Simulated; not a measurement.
## C3H8B (charge -1), SMILES C=C[BH2-]C: a ladder of methods at one geometry, step by step

With the program through its Python package.

Run as a notebook:

**Cell 1**
```python
from dataclasses import dataclass

import dft as az
from ase import Atoms
```

**Cell 2**
```python
@dataclass(frozen=True)
class Options:
    basis_set: str = 'cc-pVDZ'
    net_charge: int = -1
```

**Cell 3**
```python
settings = Options()
```

**Cell 4**
```python
atoms = Atoms(['C', 'C', 'B', 'C', 'H', 'H', 'H', 'H', 'H', 'H', 'H', 'H'], positions=[
    (2.0234, 0.5442, 0.3347),
    (0.7021, 0.4466, 0.4971),
    (-0.1891, -0.3795, -0.5169),
    (-1.7318, -0.331, -0.0873),
    (2.5268, 0.06, -0.4976),
    (2.6151, 1.1159, 1.0423),
    (0.2336, 0.9443, 1.3412),
    (-0.0731, 0.0793, -1.6115),
    (0.1771, -1.5143, -0.5331),
    (-1.8575, -0.769, 0.9251),
    (-2.3354, -0.916, -0.8118),
    (-2.0912, 0.7194, -0.0821),
])
mol = az.Crystal.molecule_from_ase(atoms)
```

**Cell 5**
```python
calculation = (
    mol.calculation()
    .basis(gaussian=settings.basis_set)
    .charge(settings.net_charge)
)
```

**Cell 6**
```python
methods = ['mp2', 'ccsd', 'ccsd_t']
reports = [calculation.correlation(m).run().report for m in methods]
print(f'Hartree-Fock reference {reports[0]["reference_energy_ev"] / 27.211386246:.6f} Ha')
best = reports[-1]['free_energy_ev'] - reports[-1]['reference_energy_ev']
for method, each in zip(methods, reports):
    gained = each['free_energy_ev'] - each['reference_energy_ev']
    print(f'{method:8s} total {each["free_energy_ev"] / 27.211386246:.6f} Ha  correlation {gained:9.4f} eV  ({100 * gained / best:.1f} % of the last)')
```
Output:
```text
Hartree-Fock reference -142.905252 Ha
mp2      total -143.442991 Ha  correlation  -14.6326 eV  (87.5 % of the last)
ccsd     total -143.500968 Ha  correlation  -16.2102 eV  (96.9 % of the last)
ccsd_t   total -143.520135 Ha  correlation  -16.7318 eV  (100.0 % of the last)
```

Reading the output:
- The settings weren't tested for convergence.
- The geometry is a force-field or estimated start, not a minimum of this method, and the basis set is short of its limit. A lower total doesn't mark the better method: functionals have no common bound, and MP2 and coupled cluster aren't variational.
- Inner cores stay frozen, so this is valence correlation.
- Anions want diffuse functions, which this basis lacks.
- Hardware and time: 5.9 s on 1 thread of AMD EPYC 9R45 96-Core Processor (Zen 5), with other jobs on the host, peak memory 0.47 GiB.
